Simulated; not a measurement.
Debugging vertical spin-state energies of CH5BO3, SMILES OCB(O)O (the Python package of the program (0.2.0)).

`spin_ch5bo3.py`
```python
import dft as az
from ase import Atoms

BASIS_SET = "def2-SVP"
XC = "hf"


def main() -> None:
    atoms = Atoms(["O", "C", "B", "O", "O", "H", "H", "H", "H"], positions=[
        (-1.4722, 0.5985, -0.6615),
        (-0.8155, 0.0179, 0.3594),
        (0.5844, -0.4401, -0.1789),
        (1.0863, -0.1909, -1.5553),
        (1.5366, -1.135, 0.7234),
        (-2.3955, 0.9232, -0.2868),
        (-1.3408, -0.8712, 0.7214),
        (-0.6307, 0.7471, 1.1978),
        (1.46, 0.7008, -1.4942),
    ])
    system = az.Crystal.molecule_from_ase(atoms)

    calculation = (
        system.calculation()
        .basis(gaussian=BASIS_SET)
        .functional(XC)
    )
    found = {}
    for unpaired in [0, 2]:
        rep = calculation.spin("collinear", total=unpaired).run(threads=1).report
        s = unpaired / 2
        found[unpaired] = rep["free_energy_ev"]
        print(f"2S+1 = {unpaired + 1}: E = {found[unpaired]:.5f} eV, <S^2> = {abs(rep['mean_field']['state']['spin_squared']):.3f} (pure state {s * (s + 1):.2f})")
    lowest = min(found, key=found.get)
    for unpaired, e in found.items():
        print(f"multiplicity {unpaired + 1}: {(e - found[lowest]):.3f} eV above the lowest")


if __name__ == "__main__":
    main()
```

```console
$ python spin_ch5bo3.py
Traceback (most recent call last):
  File "spin_ch5bo3.py", line 39, in <module>
    main()
    ~~~~^^
  File "spin_ch5bo3.py", line 29, in main
    rep = calculation.spin("collinear", total=unpaired).run(threads=1).report
          ~~~~~~~~~~~~~~~~~~~~~~~~~~~~~~~~~~~~~~~~~~~~~~~~~^^^^^^^^^^^
  ...
dft.GaussianBasisError: a molecule whose nuclei and cores have a total charge of 39 cannot have a net charge of 0 together with 0 unpaired electrons
$ echo $?
1
```
(Library frames cut from the traceback.)

Find the fault and give the corrected script.

The fault: an atom is missing. The correction:

```diff
--- before
+++ after
@@ -8,3 +8,3 @@
 def main() -> None:
-    atoms = Atoms(["O", "C", "B", "O", "O", "H", "H", "H", "H"], positions=[
+    atoms = Atoms(["O", "C", "B", "O", "O", "H", "H", "H", "H", "H"], positions=[
         (-1.4722, 0.5985, -0.6615),
@@ -18,2 +18,3 @@
         (1.46, 0.7008, -1.4942),
+        (2.0705, -0.4015, 1.1776),
     ])
```

The mended script runs so:

```console
$ python spin_ch5bo3.py
2S+1 = 1: E = -7887.52260 eV, <S^2> = 0.000 (pure state 0.00)
2S+1 = 3: E = -7881.63273 eV, <S^2> = 2.018 (pure state 2.00)
multiplicity 1: 0.000 eV above the lowest
multiplicity 3: 5.890 eV above the lowest
```

What to keep in mind:
- Total energies depend on the basis set; only differences at equal settings carry meaning.
- The geometry is a force-field or estimated start, not a minimum of this method, and the basis set is short of its limit. All parts are taken at fixed geometry, without zero-point energy.
- Hartree-Fock leaves correlation out, so it favours high-spin states too much.
- Finished in 17 s on 1 thread of Intel(R) Xeon(R) Platinum 8488C (Sapphire Rapids), with other jobs on the host, peak memory 0.32 GiB.

(Lines on the test bed's own set-up are left out of the output.)
